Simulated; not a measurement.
# Hf4Cl: what a guessed cell relaxes into, part 3 of 4

Where does this trial cell of Hf4Cl go when cell and atoms are let free?

DFT PBE, scalar-relativistic, plane waves, PAW. The steps go on from the part before.

## (4) Relaxation on the finer mesh

The end of the coarse run is made exact in the group found at a tolerance of 0.06 Å and reduced to its primitive cell.

File input.yaml:

```yaml
crystal:
  lattice:
    - [5.2417179569, 0.0, 0.0]
    - [0.0, 5.2417179569, 0.0]
    - [0.0, 0.0, 5.2417179569]
  atoms:
    - { symbol: Hf, position: [0.0, 0.5, 0.5] }
    - { symbol: Hf, position: [0.5, 0.0, 0.5] }
    - { symbol: Hf, position: [0.5, 0.5, 0.0] }
    - { symbol: Hf, position: [0.5, 0.5, 0.5] }
    - { symbol: Cl, position: [0.0, 0.0, 0.0] }
basis:
  ecutwfc: 420
kpoints:
  mp_grid: { grid: [8, 8, 8] }
hamiltonian:
  xc: pbe
scf:
  occupations: { method: gaussian, width: 0.1 }
output:
  forces: true
  stress: true
  eigenvalues: true
  write_density: true
  write_potential: true
  elf: true
  volumetric_format: npy
relax:
  adjacent_minimum: "off"
  f_tol: 0.01
  max_steps: 80
  cell: { stress_tol: 0.05 }
```

On the command line:

```sh
$ dft run input.yaml --threads 1 --pin off --max-ram 2560MiB --backend cpu --events-out ev --progress --plain --runs-dir out
```

The program printed:

```text
Warning: RAYON_NUM_THREADS=1 ignored (pool sized by the plan → 1); use --threads N
Engine: dft, x86_64-unknown-linux-gnu
Pseudopotentials: kind: paw
Pseudopotential: Hf, paw, valence charge 26, recommended cutoff 420 eV (normal), Hf.paw
Pseudopotential: Cl, paw, valence charge 7, recommended cutoff 420 eV (normal), Cl.paw
Functional definition: PBE
  parameter kappa = 0.804
  parameter beta = 0.06672455060314922
  exchange = pbe_x(kappa = kappa, mu = beta*pi^2/3)
  correlation = pbe_c(beta = beta)
Crystal: 5 atoms, lattice volume = 144.019 Å³
Basis set: ecut = 420 eV, 2801 PW (Γ), exchange–correlation on 72×72×72 points (8 copies of the dense FFT grid, shifted against one another)
Bands: 67, of which v1, the nominal top of the filled ones, is band 56 counted from 1 (55 counted from 0)
Symmetry: 48 space group operations
Space group: Pm-3m (ITA 221), of the structure as read, at distance tolerance 5.2e-5 Å
k-points: 35 of 512
Non-local potential: Hf, projectors of the file, l = 0: 3, l = 1: 2, l = 2: 2, l = 3: 3
Non-local potential: Cl, projectors of the file, l = 0: 2, l = 1: 2, l = 2: 2
PAW form: soft (Blöchl's): semilocal exchange-correlation on the pseudo side does not see the compensation charge
PAW one-centre angular grid: Hf, 590 points (default); XC on 64 Gauss nodes
PAW one-centre angular grid: Cl, 110 points (default); XC on 64 Gauss nodes
Initial density: superposition of atomic densities (neutral atoms: chi_scale 0, normalization atom), corrected by the library's trained network
Initial wavefunctions: pseudopotential atomic-orbital guess
Functional: x = pbe(κ = 0.804, μ = 0.2195149727645171), c = pbe(β = 0.06672455060314922)
SCF iter   1: F=—  HF=-63958.488138 eV  |F-HF|=—  |Δ(HF+E_count)|=         —  Δρ=5.42e-3  dr2=5.89e-2  ethr=1.77e-3  ⟨swp⟩=5.3  Hψ=7004  notcnv=0
preconditioner: auto → LDOS  [metal: Δε(μ)=0.004 eV  Ē_g=11.386 eV  σ=0.100 eV  W_gap=0.02  n_scr=32 (ndim 8)  ℏωp=27.5 eV  f_vac=0.013  D(μ)=8.86/eV (n_scr^D=80)  β→1.0]
SCF iter   2: F=—  HF=-63958.482741 eV  |F-HF|=—  |Δ(HF+E_count)|=   5.40e-3  Δρ=1.87e-3  dr2=5.91e-3  ethr=5.31e-5  ⟨swp⟩=2.0  Hψ=3142  notcnv=0
SCF iter   3: F=—  HF=-63958.484571 eV  |F-HF|=—  |Δ(HF+E_count)|=   1.83e-3  Δρ=1.27e-3  dr2=1.43e-3  ethr=5.33e-6  ⟨swp⟩=2.9  Hψ=4283  notcnv=0
SCF iter   4: F=—  HF=-63958.482482 eV  |F-HF|=—  |Δ(HF+E_count)|=   2.09e-3  Δρ=6.05e-4  dr2=8.20e-4  ethr=1.29e-6  ⟨swp⟩=3.0  Hψ=4283  notcnv=0
SCF iter   5: F=—  HF=-63958.482375 eV  |F-HF|=—  |Δ(HF+E_count)|=   1.07e-4  Δρ=2.01e-4  dr2=7.58e-5  ethr=7.38e-7  ⟨swp⟩=2.0  Hψ=3910  notcnv=0
SCF iter   6: F=—  HF=-63958.482524 eV  |F-HF|=—  |Δ(HF+E_count)|=   1.49e-4  Δρ=8.34e-5  dr2=1.45e-5  ethr=6.83e-8  ⟨swp⟩=2.0  Hψ=4185  notcnv=0
SCF iter   7: F=—  HF=-63958.482517 eV  |F-HF|=—  |Δ(HF+E_count)|=   7.13e-6  Δρ=2.58e-5  dr2=1.31e-6  ethr=1.31e-8  ⟨swp⟩=2.0  Hψ=4079  notcnv=0
SCF iter   8: F=-63958.482517 eV  HF=-63958.482517 eV  |F-HF|=3.59e-8  |Δ(HF+E_count)|=   2.96e-7  Δρ=5.60e-6  dr2=6.37e-8  ethr=9.01e-11  ⟨swp⟩=13.1  Hψ=19628  notcnv=0
SCF 1 converged in 8 iterations: F = -63958.482517 eV  dr2 = 6.37e-8
relax step   1: F+E_penalty+E_count = -63958.48251716 eV  Δ(F+E_penalty+E_count) = +0.000e0 eV  max|allowed force component| = 8.299e-29 eV/Å  Δτ_max = 0.0000 Å  P = +0.342 GPa  Ω = 144.019 Å³  (8 SCF iters, dr2 threshold 1.00e-7 eV, accepted)
Crystal: 5 atoms, lattice volume = 145.196 Å³
Basis set: ecut = 420 eV, 2897 PW (Γ), exchange–correlation on 72×72×72 points (8 copies of the dense FFT grid, shifted against one another)
Initial density: handed on by an earlier stage of this run
Initial wavefunctions: those handed on with the density
iter 1 solved again at ethr=1.38e-5 eV; its pass at ethr=3.10e-3 eV (dr2=1.53e-2 eV) is discarded
SCF iter   1: F=—  HF=-63958.485778 eV  |F-HF|=—  |Δ(HF+E_count)|=         —  Δρ=1.54e-3  dr2=1.50e-2  ethr=1.38e-5  ⟨swp⟩=2.0  Hψ=8821  notcnv=0
preconditioner: auto → LDOS  [metal: Δε(μ)=0.006 eV  Ē_g=11.370 eV  σ=0.100 eV  W_gap=0.04  n_scr=32 (ndim 8)  ℏωp=27.4 eV  f_vac=0.017  D(μ)=8.94/eV (n_scr^D=80)  β→1.0]
SCF iter   2: F=—  HF=-63958.483222 eV  |F-HF|=—  |Δ(HF+E_count)|=   2.56e-3  Δρ=6.16e-4  dr2=1.15e-3  ethr=1.35e-5  ⟨swp⟩=2.0  Hψ=2552  notcnv=0
SCF iter   3: F=—  HF=-63958.483177 eV  |F-HF|=—  |Δ(HF+E_count)|=   4.53e-5  Δρ=1.96e-4  dr2=1.06e-4  ethr=1.03e-6  ⟨swp⟩=2.0  Hψ=2967  notcnv=0
SCF iter   4: F=—  HF=-63958.483331 eV  |F-HF|=—  |Δ(HF+E_count)|=   1.54e-4  Δρ=1.49e-4  dr2=4.29e-5  ethr=9.54e-8  ⟨swp⟩=3.0  Hψ=4280  notcnv=0
SCF iter   5: F=—  HF=-63958.483297 eV  |F-HF|=—  |Δ(HF+E_count)|=   3.44e-5  Δρ=4.59e-5  dr2=2.68e-6  ethr=3.87e-8  ⟨swp⟩=2.9  Hψ=4265  notcnv=0
SCF iter   6: F=-63958.483297 eV  HF=-63958.483297 eV  |F-HF|=1.13e-7  |Δ(HF+E_count)|=   8.92e-7  Δρ=8.68e-6  dr2=1.44e-7  ethr=2.63e-10  ⟨swp⟩=8.0  Hψ=18992  notcnv=0
SCF 2 converged in 6 iterations: F = -63958.483297 eV  dr2 = 1.44e-7
relax step   2: F+E_penalty+E_count = -63958.48329729 eV  Δ(F+E_penalty+E_count) = -7.801e-4 eV  max|allowed force component| = 4.807e-29 eV/Å  Δτ_max = 0.0000 Å  P = -0.062 GPa  Ω = 145.196 Å³  energy of the carried Pulay correction = -2.380e-4 eV  (6 SCF iters, dr2 threshold 2.92e-7 eV, accepted)
Crystal: 5 atoms, lattice volume = 145.014 Å³
iter 1 solved again at ethr=3.25e-7 eV; its pass at ethr=3.10e-3 eV (dr2=3.60e-4 eV) is discarded
SCF iter   1: F=—  HF=-63958.483282 eV  |F-HF|=—  |Δ(HF+E_count)|=         —  Δρ=2.37e-4  dr2=3.54e-4  ethr=3.25e-7  ⟨swp⟩=2.0  Hψ=8840  notcnv=0
preconditioner: auto → LDOS  [metal: Δε(μ)=0.003 eV  Ē_g=11.378 eV  σ=0.100 eV  W_gap=0.02  n_scr=32 (ndim 8)  ℏωp=27.4 eV  f_vac=0.016  D(μ)=8.94/eV (n_scr^D=80)  β→1.0]
SCF iter   2: F=—  HF=-63958.483225 eV  |F-HF|=—  |Δ(HF+E_count)|=   5.72e-5  Δρ=9.35e-5  dr2=2.65e-5  ethr=3.19e-7  ⟨swp⟩=2.0  Hψ=2551  notcnv=0
SCF iter   3: F=—  HF=-63958.483360 eV  |F-HF|=—  |Δ(HF+E_count)|=   1.34e-4  Δρ=3.31e-5  dr2=2.33e-6  ethr=2.39e-8  ⟨swp⟩=2.0  Hψ=3560  notcnv=0
SCF iter   4: F=—  HF=-63958.483371 eV  |F-HF|=—  |Δ(HF+E_count)|=   1.10e-5  Δρ=2.66e-5  dr2=1.36e-6  ethr=2.10e-9  ⟨swp⟩=3.0  Hψ=4298  notcnv=0
SCF iter   5: F=—  HF=-63958.483370 eV  |F-HF|=—  |Δ(HF+E_count)|=   1.08e-6  Δρ=6.13e-6  dr2=5.67e-8  ethr=1.22e-9  ⟨swp⟩=2.9  Hψ=4250  notcnv=0
SCF iter   6: F=-63958.483370 eV  HF=-63958.483370 eV  |F-HF|=2.63e-9  |Δ(HF+E_count)|=   2.83e-8  Δρ=1.24e-6  dr2=3.58e-9  ethr=8.68e-12  ⟨swp⟩=8.2  Hψ=15309  notcnv=0
SCF 3 converged in 6 iterations: F = -63958.483370 eV  dr2 = 3.58e-9
relax step   3: F+E_penalty+E_count = -63958.48336966 eV  Δ(F+E_penalty+E_count) = -7.237e-5 eV  max|allowed force component| = 2.414e-29 eV/Å  Δτ_max = 0.0000 Å  P = -0.000 GPa  Ω = 145.014 Å³  energy of the carried Pulay correction = -2.013e-4 eV  (6 SCF iters, dr2 threshold 9.63e-9 eV, accepted)
Initial wavefunctions: pseudopotential atomic-orbital guess (no wavefunctions were taken with the density)
iter 1 solved again at ethr=3.69e-8 eV; its pass at ethr=3.10e-3 eV (dr2=4.10e-5 eV) is discarded
SCF iter   1: F=—  HF=-63958.483406 eV  |F-HF|=—  |Δ(HF+E_count)|=         —  Δρ=9.29e-6  dr2=1.91e-8  ethr=3.69e-8  ⟨swp⟩=4.0  Hψ=15430  notcnv=0
preconditioner: auto → LDOS  [metal: Δε(μ)=0.002 eV  Ē_g=11.380 eV  σ=0.100 eV  W_gap=0.01  n_scr=32 (ndim 8)  ℏωp=27.4 eV  f_vac=0.016  D(μ)=8.94/eV (n_scr^D=80)  β→1.0]
SCF iter   2: F=—  HF=-63958.483556 eV  |F-HF|=—  |Δ(HF+E_count)|=   1.49e-4  Δρ=6.27e-6  dr2=4.07e-8  ethr=1.72e-11  ⟨swp⟩=4.1  Hψ=7091  notcnv=0
SCF iter   3: F=—  HF=-63958.483556 eV  |F-HF|=—  |Δ(HF+E_count)|=   9.53e-8  Δρ=1.58e-6  dr2=2.96e-9  ethr=1.72e-11  ⟨swp⟩=3.0  Hψ=5168  notcnv=0
SCF iter   4: F=—  HF=-63958.483556 eV  |F-HF|=—  |Δ(HF+E_count)|=   2.10e-9  Δρ=3.44e-7  dr2=3.13e-10  ethr=2.67e-12  ⟨swp⟩=2.1  Hψ=4302  notcnv=0
SCF iter   5: F=—  HF=-63958.483556 eV  |F-HF|=—  |Δ(HF+E_count)|=  7.28e-12  Δρ=1.95e-7  dr2=3.93e-11  ethr=1.00e-12  ⟨swp⟩=6.7  Hψ=15639  notcnv=0
SCF iter   6: F=-63958.483556 eV  HF=-63958.483556 eV  |F-HF|=1.46e-11  |Δ(HF+E_count)|=  6.55e-11  Δρ=8.31e-8  dr2=1.40e-11  ethr=1.00e-12  ⟨swp⟩=7.0  Hψ=12668  notcnv=0
SCF 4 converged in 6 iterations: F = -63958.483556 eV  dr2 = 1.40e-11
relax step   4: F+E_penalty+E_count = -63958.48355584 eV  Δ(F+E_penalty+E_count) = -1.862e-4 eV  max|allowed force component| = 2.009e-29 eV/Å  Δτ_max = 0.0000 Å  P = -0.000 GPa  Ω = 145.014 Å³  stress off target by 3.28e-4 GPa  SCF on the basis re-selected at this cell (its energy is not comparable with the rows above)  (6 SCF iters)
basis re-selected at this cell: Δ(F+E_penalty+E_count) = -1.862e-4 eV, ΔP = +0.000 GPa vs the last step (what re-selecting the basis moved, of the pressure what is left beyond the Pulay correction that the steps carried, after the strain that the cell walked since its last selection, with what the two solves' SCF thresholds leave and, on support functions, any second-order correction that the steps lacked; it is no measure of the basis error at this ecutwfc). This SCF's stress stands 3.28e-4 GPa from its target on what of the cell is left free (relax.cell.stress_tol is 5.00e-2 GPa) and its largest allowed force component is 2.01e-29 eV/Å (relax.f_tol is 1.00e-2 eV/Å): within both
SCF converged after 6 iterations
Free energy (F): -63958.483556 eV
Harris-Foulkes:  -63958.483556 eV  (|F-HF|=1.46e-11)
Internal energy: -63958.438858 eV  (E = F + TS)
E sigma→0 (E₀):  -63958.461207 eV
Entropy (-TS):   -0.044698 eV (-8.940 meV/atom)
Fermi energy:    12.311954 eV
--- Per-component energies (eV) ---
  E_band       = -639.494701
  E_kinetic    = 1860.995333
  E_local      = -28838.780863  (includes V_loc(G=0)·N_el)
  E_nonlocal   = -4948.200263
  E_hartree    = 13391.325027
  E_xc         = -1305.004898
  E_vxc        = -1183.187040  (∫ρ·V_xc dr)
  E_paw        = -28371.463113  (= ΣΔE_a)
  E_vpaw       = 5687.028333  (= ΣTr[D̂ρ^β])
  E_aug_tail   = 0.000086  (compensation charges beyond the density's cutoff)
  E_ewald      = -15747.310166
  E_smearing   = -0.044698  (= −TS)
  E_closure    = 0.000000  (closes the sum)
  Σ components = -63958.483556   (vs F -63958.483556, Δ=0.00e0)
--- Forces (eV/Å), atoms counted from 1 ---
  atom   1  Hf    -0.00000000     0.00000000    -0.00000000
  atom   2  Hf    -0.00000000    -0.00000000     0.00000000
  atom   3  Hf     0.00000000    -0.00000000    -0.00000000
  atom   4  Hf    -0.00000000     0.00000000     0.00000000
  atom   5  Cl     0.00000000    -0.00000000    -0.00000000
  max |Σ_I F_I| component: 2.58e-29 eV/Å
--- Stress (GPa, compression-positive) ---
       -0.000328      -0.000000      -0.000000
       -0.000000      -0.000328      -0.000000
       -0.000000      -0.000000      -0.000328
  P = ⅓ Tr σ = -0.0003 GPa (-0.003 kbar)
--- Band table (eV; the first three rows and the last of 35) ---
  k-point 0: bands = ["-50.5730", "-50.5567", "-50.5567", "-48.1601", "-19.5028", "-19.5028", "-19.5028", "-19.2532", "-19.2532", "-19.2532", "-19.2192", "-19.2192", "-19.2192", "-16.6103", "-16.6103", "-16.6103", "-2.8659", "-0.6271", "-0.6271", "-0.6271", "-0.6232", "-0.6232", "-0.6232", "-0.5295", "-0.5176", "-0.5176", "-0.5176", "-0.5163", "-0.5163", "-0.4841", "-0.4841", "-0.4841", "-0.4790", "-0.4790", "-0.4790", "-0.4678", "-0.4678", "-0.4678", "1.8019", "1.8019", "1.8019", "1.8105", "1.8105", "1.8105", "1.8280", "6.9333", "8.7250", "8.7250", "8.7250", "9.8002", "9.8002", "9.8002", "10.1565", "10.1565", "11.3006", "11.6994", "11.6994", "13.9788", "13.9788", "13.9788", "14.7378", "14.7378", "14.7378", "15.6376", "15.8230", "15.8230", "15.8230"]
  k-point 1: bands = ["-50.5724", "-50.5569", "-50.5567", "-48.1608", "-19.4994", "-19.4994", "-19.4602", "-19.2538", "-19.2538", "-19.2533", "-19.2216", "-19.2216", "-19.2142", "-16.6764", "-16.6111", "-16.6111", "-2.8633", "-0.6271", "-0.6270", "-0.6270", "-0.6233", "-0.6233", "-0.6232", "-0.5291", "-0.5176", "-0.5176", "-0.5175", "-0.5167", "-0.5163", "-0.4841", "-0.4841", "-0.4841", "-0.4793", "-0.4793", "-0.4792", "-0.4697", "-0.4680", "-0.4680", "1.7983", "1.8014", "1.8014", "1.8098", "1.8098", "1.8104", "1.8279", "6.9856", "8.6925", "8.6950", "8.6950", "9.8180", "9.9296", "9.9296", "10.2058", "10.2909", "11.3799", "11.7504", "11.8299", "13.9157", "14.0320", "14.0320", "14.3064", "14.3284", "14.3284", "15.4295", "15.8233", "16.0032", "16.0722"]
  k-point 2: bands = ["-50.5706", "-50.5576", "-50.5567", "-48.1625", "-19.4910", "-19.4910", "-19.3618", "-19.2558", "-19.2558", "-19.2535", "-19.2273", "-19.2273", "-19.1878", "-16.8455", "-16.6132", "-16.6132", "-2.8570", "-0.6270", "-0.6265", "-0.6265", "-0.6237", "-0.6237", "-0.6233", "-0.5278", "-0.5180", "-0.5174", "-0.5174", "-0.5172", "-0.5163", "-0.4841", "-0.4839", "-0.4839", "-0.4802", "-0.4802", "-0.4797", "-0.4743", "-0.4684", "-0.4684", "1.7900", "1.7999", "1.7999", "1.8084", "1.8084", "1.8101", "1.8277", "7.0657", "8.6354", "8.6354", "8.7478", "9.8623", "10.2758", "10.2758", "10.3258", "10.4258", "11.7181", "11.9151", "12.1884", "13.5813", "13.5813", "13.6838", "13.7664", "14.1760", "14.1760", "14.8028", "15.8242", "15.9503", "16.3337"]
  k-point 34: bands = ["-50.5591", "-50.5591", "-50.5591", "-48.1745", "-19.3033", "-19.3033", "-19.3033", "-19.2190", "-19.2190", "-19.2190", "-19.1158", "-19.0267", "-19.0267", "-17.1384", "-17.1384", "-17.1384", "-2.8364", "-0.6274", "-0.6274", "-0.6274", "-0.6229", "-0.6229", "-0.6229", "-0.5220", "-0.5220", "-0.5214", "-0.5214", "-0.5214", "-0.5049", "-0.4941", "-0.4941", "-0.4941", "-0.4833", "-0.4833", "-0.4818", "-0.4714", "-0.4714", "-0.4714", "1.7733", "1.7733", "1.7733", "1.7998", "1.7998", "1.7998", "1.8263", "8.4082", "8.4082", "8.4082", "10.0723", "10.0723", "10.0723", "11.4946", "12.1668", "12.7897", "12.7897", "12.7897", "12.8362", "12.8362", "12.8362", "14.0669", "14.0669", "14.0669", "14.5743", "14.5743", "14.8495", "14.8495", "15.5303"]
--- Relaxed structure (3 steps of the walk, 3 accepted, 1 SCFs on fresh bases) ---
  F+E_penalty+E_count = -63958.48355584 eV   max|allowed force component| = 2.009e-29 eV/Å   (the final SCF, on the basis selected at the relaxed cell)
  cell:  # Å, volume = 145.0138 Å³
    - [5.253753950192972, -1.364200377274292e-34, -1.4444474582904267e-34]
    - [-1.364200377274292e-34, 5.253753950192972, 0.0]
    - [-1.6049416203226964e-34, 0.0, 5.253753950192972]
  atoms:
    - { symbol: Hf, position: [2.1911448812824178e-36, 0.5, 0.5] }
    - { symbol: Hf, position: [0.5, -4.497109581196754e-37, 0.5] }
    - { symbol: Hf, position: [0.5, 0.5, -9.568318256687768e-39] }
    - { symbol: Hf, position: [0.5, 0.5, 0.5] }
    - { symbol: Cl, position: [-4.028261987178839e-36, 2.2007131996950533e-37, 3.2532282081644673e-37] }
```

It took 2.9 min on 1 thread of AMD EPYC, shared host; peak memory 0.6 GiB.

The steps of the relaxation:

```
step  E - E(step 1) (eV/cell)  largest force component (eV/Å)  pressure (GPa)  volume (Å³)
   1                   0.0000                          0.0000            0.34       144.02
   2                  -0.0008                          0.0000           -0.06       145.20
   3                  -0.0009                          0.0000            0.00       145.01
   4                  -0.0010                          0.0000            0.00       145.01
```

Step 1 is the start. Step 4 repeats the geometry before it on a plane-wave basis chosen anew for that cell, so its energy need not be comparable with the rows above.

|  | before | after | change |
| --- | --- | --- | --- |
| a (Å) | 5.242 | 5.254 | +0.2 % |
| b (Å) | 5.242 | 5.254 | +0.2 % |
| c (Å) | 5.242 | 5.254 | +0.2 % |
| volume (Å³/atom) | 28.80 | 29.00 | +0.7 % |
| shortest distance (Å) | 2.621 | 2.627 | +0.2 % |
| space group (0.01 Å) | Pm-3m | Pm-3m | same |

Forces and stress were held to the start's 48 operations: a distortion of lower symmetry was not tested.

Density in a lattice plane of the grid's cell (edges 5.25 and 5.25 Å, at 0.000 of the third edge), which holds Hf and Cl.

Ten even steps from '0' (-0.25 e/Å³) to '9' (32.81 e/Å³):
```
000000000000000000000000
000000000000000000000000
000000000000000000000000
000000000000000000000000
000000000000000000000000
000000000000000000000000
000000000000000000000000
000000000012321000000000
000000000136763100000000
000000000148984100000000
000000000136763100000000
000000000012321000000000
000000000000000000000000
000000000000000000000000
000000000000000000000000
000000000000000000000000
000000000000000000000000
000000000000000000000000
000000000000000000000000
000000000000000000000000
```
Columns run along the first of these edges and rows up along the second, over one cell in 24 and 20 even steps from the bottom left corner. Atoms in the plane (fractional): Hf at (0.50, 0.50), Cl at (1.00, 0.00).

ELF in the same plane.

Ten even steps from ' ' (0.05) to '@' (0.87):
```
++##@@@@@@%%++::      ......      ::++%%@@@@@@##
@@@@@@@@@@##==..    ..........    ..==##@@@@@@@@
@@@@@@@@##++::      ..........      ::++##@@@@@@
%%%%%%**==::..                      ..::==**%%%%
++++==--..                              ..--==++
::....                ......                ....
                  ::==******==::                
      ..        ::++%%@@@@@@%%++::        ..    
..........    ..==%%@@@@@@@@@@%%==..    ........
..........    ..++%%@@@@@@@@@@%%++..    ........
..........    ..==%%@@@@@@@@@@%%==..    ........
      ..        ::++%%@@@@@@%%++::        ..    
                  ::==******==::                
::....                ......                ....
++++==--..                              ..--==++
%%%%%%**==::..                      ..::==**%%%%
@@@@@@@@##++::      ..........      ::++##@@@@@@
@@@@@@@@@@##==..    ..........    ..==##@@@@@@@@
++##@@@@@@%%++::      ......      ::++%%@@@@@@##
::==%%@@@@%%++::      ......      ::++%%@@@@%%==
```
Columns run along the first of these edges and rows up along the second, over one cell in 24 and 20 even steps from the bottom left corner. Atoms in the plane (fractional): Hf at (0.50, 0.50), Cl at (1.00, 0.00).

Both are smooth fields of the valence electrons: close to the nuclei they are not physical.

Maxima of ELF outside the ion cores: 0.87 in the shell around Cl, 0.8 Å from Cl; 0.59 between the atoms, 1.9 Å from Hf.

(Part 3 of 4 ends here.)
